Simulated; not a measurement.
# 4 CH3CH2OH in a periodic box: molecular dynamics, part 3 of 3

The plan is to see how the packed molecules move, order and perhaps react. The start is relaxed first. Runs: 300 steps of 0.5 fs under a Langevin thermostat at 1000 K; 400 steps of 0.5 fs under a Langevin thermostat and barostat at 1000 K and 1 GPa. The molecules were packed at random to 0.607 g/cm³.

DFT PBEsol, plane waves, PAW, scalar-relativistic, no spin polarisation. Earlier steps stand in the parts before.

## Step 11: Frames from the trajectory

Extended XYZ, with forces in eV/Å:

```xyz
36
Lattice="7.919 0.000 0.000 0.000 7.969 0.000 0.000 0.000 7.937" Properties=species:S:1:pos:R:3:forces:R:3 pbc="T T T" time_fs=66.5 T=739 dE=0.7065
C     1.882    5.029   -0.185    3.259   -6.791    2.090
C     0.868    5.890   -0.635   -0.413    1.232   -0.066
O     0.448    5.573   -1.908   -1.683    1.208   -1.291
H    -0.458    6.025   -2.017    1.810   -0.744   -0.310
H     0.012    5.865   -0.010   -1.074   -0.042    1.402
H     1.395    6.821   -0.381   -0.518    1.509   -1.116
H     2.289    5.364    0.851   -0.353   -0.466   -1.616
H     1.563    3.810   -0.018    0.129    2.993   -0.255
H     2.745    4.729   -0.921   -1.041    1.433    0.867
C     5.355    0.168    8.251    1.119   -0.472    0.023
C     4.651    0.880    7.085    0.374    0.463   -0.154
O     3.590    1.834    7.186    1.468    1.702    1.760
H     4.109    2.647    7.457   -1.313   -0.553   -0.164
H     5.534    1.407    6.702   -0.058   -0.079   -1.221
H     4.104    0.266    6.370    0.920   -1.178   -0.206
H     5.872   -0.708    7.767   -0.936   -0.118    0.394
H     6.322    0.596    8.652   -0.946    0.824   -0.380
H     4.788   -0.084    9.147   -0.507   -0.523   -0.016
C     3.135    2.310    3.208    2.167    1.696    1.178
C     2.223    2.899    2.135   -2.534   -1.347    2.239
O     1.389    1.917    1.486    0.424   -0.350   -0.031
H     1.905    1.101    1.326    0.079    0.341   -0.171
H     1.362    3.455    2.627    1.319    0.567   -0.537
H     2.828    3.433    1.422    0.117    0.578   -0.379
H     3.184    2.555    4.348   -0.905    0.568   -1.700
H     3.154    1.264    3.328   -0.385   -1.967   -0.535
H     4.171    2.576    2.864   -0.250   -0.321    0.375
C     4.638    6.332    4.199   -2.763    0.503   -3.808
C     5.851    5.645    4.066    4.934   -4.034    1.188
O     6.920    6.517    3.591   -1.153   -0.663    0.215
H     6.353    7.177    3.149    0.640    0.380   -0.222
H     6.229    5.199    5.095   -0.600    0.790   -1.306
H     5.849    4.611    3.491   -0.268    1.864    0.244
H     3.805    5.705    3.863   -0.477   -0.332    0.723
H     4.457    6.822    5.092   -0.466    1.204    1.850
H     4.599    7.032    3.298   -0.112    0.127    0.939
36
Lattice="7.842 0.000 0.000 0.000 8.267 0.000 0.000 0.000 7.937" Properties=species:S:1:pos:R:3:forces:R:3 pbc="T T T" time_fs=133.5 T=947 dE=-0.2494
C     1.668    5.409   -0.318    1.873    0.877   -0.876
C     0.690    6.357   -1.064   -0.995   -0.295    2.347
O    -0.222    5.494   -1.778    0.174    1.039    0.004
H     0.204    4.878   -2.411    0.282    0.660    0.285
H     0.015    7.030   -0.343    0.956   -1.754   -0.979
H     1.239    7.173   -1.557    0.063   -0.372   -1.074
H     2.217    5.720    0.670   -0.793   -0.049   -1.914
H     1.173    4.496   -0.122   -1.316   -1.016    0.839
H     2.388    4.976   -1.134   -0.315    1.112    1.262
C     5.526    0.339    8.295   -0.752    1.872    0.013
C     4.766    0.935    6.984    0.614   -3.314    1.245
O     4.425    2.250    7.006   -2.145    0.130   -1.242
H     5.090    2.708    7.434    2.454    2.009    1.446
H     5.524    0.616    6.170   -1.343    0.550    0.316
H     3.769    0.444    6.937    0.591   -0.509   -0.603
H     6.556    0.232    7.935    0.080   -1.194    0.457
H     5.682    1.162    9.018   -0.206    0.524   -0.075
H     5.032   -0.386    9.025    0.620    0.035   -1.547
C     3.231    3.032    3.225    0.748   -1.989   -0.842
C     2.336    3.309    1.972   -1.053   -0.426    2.246
O     1.633    2.107    1.520    1.005    0.971   -0.165
H     1.680    2.235    0.554   -0.186   -0.493    0.037
H     1.573    3.974    2.386   -0.535    0.533   -0.377
H     2.808    3.819    1.126    0.454   -0.195    0.169
H     3.188    3.603    4.175   -0.473    0.580   -0.696
H     2.982    1.969    3.619    0.618    1.175   -0.903
H     4.287    3.109    2.841   -0.474   -0.589    0.746
C     4.155    6.535    3.851   -0.378    1.996   -1.033
C     5.367    5.708    3.825   -0.018   -1.002    1.289
O     6.534    6.399    3.482    0.403   -0.370   -0.370
H     6.427    7.343    3.647   -0.158    0.269    0.194
H     5.408    5.219    4.829    0.789   -0.232   -0.298
H     5.139    4.960    3.038    0.575   -0.233    0.319
H     3.254    5.943    4.001   -0.277   -0.001    0.769
H     4.225    7.543    4.420   -0.263   -1.551   -0.594
H     4.097    6.698    2.770   -0.616    1.253   -0.394
36
Lattice="7.716 0.000 0.000 0.000 8.522 0.000 0.000 0.000 7.846" Properties=species:S:1:pos:R:3:forces:R:3 pbc="T T T" time_fs=200.0 T=862 dE=0.3619
C     1.559    6.621   -0.473   -2.690   -0.622   -1.419
C     0.190    6.946   -1.224    3.116   -0.689   -2.605
O    -0.779    5.968   -1.466   -1.314   -0.049    0.231
H    -0.603    5.016   -1.407    0.871    0.292    0.448
H    -0.245    7.855   -0.862   -0.881    0.495    0.656
H     0.596    7.219   -2.305   -0.546    0.093    1.518
H     1.962    7.635   -0.399    0.650   -0.207    0.521
H     1.331    6.058    0.459    0.513    0.505   -0.108
H     2.072    6.000   -1.237    0.453    0.141    0.758
C     5.709    0.814    8.902   -1.391   -1.686   -0.627
C     4.921    1.128    7.533    0.077   -3.024    3.002
O     5.281    2.400    7.210    1.767    1.502   -4.177
H     5.627    2.340    6.253   -0.638    0.581    1.762
H     5.116    0.170    6.851   -0.306    2.256    0.483
H     3.848    1.229    7.824    0.122   -0.799   -0.296
H     6.505    1.550    9.134    0.204   -0.596   -0.508
H     4.997    0.934    9.724   -0.280    0.181    0.286
H     5.923   -0.319    8.963    0.514    1.583    0.007
C     3.015    2.983    3.564    4.899    0.743    2.663
C     2.429    3.296    2.326   -2.973    1.266   -4.049
O     2.240    2.226    1.326    1.295    0.194    1.528
H     1.325    2.240    1.122   -1.753   -0.240   -0.470
H     1.471    3.882    2.489    0.093   -0.853   -0.046
H     2.915    4.051    1.693    1.040    0.160    0.408
H     3.570    4.031    3.771   -1.154   -1.867    0.331
H     2.376    2.749    4.477    0.798   -0.285   -1.157
H     4.039    2.352    3.371   -2.411    0.697    0.821
C     3.797    6.948    3.813    0.043   -0.570   -0.287
C     5.082    5.958    3.852   -2.284   -0.207   -0.872
O     6.287    6.599    3.410   -0.254   -1.242    1.420
H     6.933    6.199    4.051   -0.257    0.746   -0.568
H     5.238    5.233    4.766   -0.355    1.770   -1.098
H     4.643    5.269    3.028    1.151    0.349    0.652
H     2.842    6.375    3.915    0.571   -0.123    0.433
H     3.641    7.897    4.371    0.752   -0.490    0.443
H     3.660    7.275    2.764    0.557   -0.003   -0.084
```

Reading of run 2. Against a set 1000 K the second half averages 939 K with a spread of 92 K (in equilibrium 36 atoms would scatter by about 136 K, over a far longer run). The conserved energy strays from its start by at most 0.21 meV/atom, 0.2 % of the mean kinetic energy, which is good for a step of 0.5 fs. Over the second half H atoms stand 1.4 Å (root mean square) from where they began, and the farthest move is 3.1 Å. The volume changes by +2.3 % from first to last step, and is still moving at the end, so it is no equilibrium value.

## Step 12: Results

The summary covers parts 1 to 3. Changes of volume or cell count from the first structure of part 1.

| quantity | value |
| --- | --- |
| relaxation of the start | 3 moves, 0.567 eV lower |
| run 1: length | 300 steps of 0.5 fs |
| run 1: temperature, first and last step | 972 and 1116 K |
| run 1: temperature, second half | mean 1016 K, from 717 to 1243 K |
| run 1: potential energy, second half | +97 meV/atom from this run's first step |
| run 1: mean square displacement, second half | H 1.2, C 0.446, O 0.405 Å² |
| run 2: length | 400 steps of 0.5 fs |
| run 2: temperature, first and last step | 972 and 862 K |
| run 2: temperature, second half | mean 939 K, from 709 to 1168 K |
| run 2: potential energy, second half | -1 meV/atom from this run's first step |
| run 2: largest change of the conserved energy | 0.21 meV/atom |
| run 2: volume, first and last step | 14.01 and 14.33 Å³/atom |
| run 2: mean square displacement, second half | H 2.1, O 1.7, C 0.740 Å² |

What this shows: Mean temperatures of the second halves: 1016 K, 939 K. In the last run: the volume changes by +2.3 % from first to last step, and is still moving at the end, so it is no equilibrium value. A run of 200 fs with 36 atoms shows the motion but fixes no equilibrium value. The nuclei move classically, without zero-point motion, which matters most for hydrogen. The settings are cheap ones for dynamics (low accuracy level or one k-point).

Wall times with 36 atoms in the input: PBEsol relaxation, 17 s; PBEsol dynamics run (2 runs), 12 to 20 min each. They ran on one thread of Arm Neoverse V1. Launch command: `dft run input.yaml --threads 1 --pin off --max-ram 3072MiB --backend cpu --events-out ev --progress --plain --runs-dir out`. Each time covers all that its run computed. The hosts were shared, so the times are rough. The program was a development build.
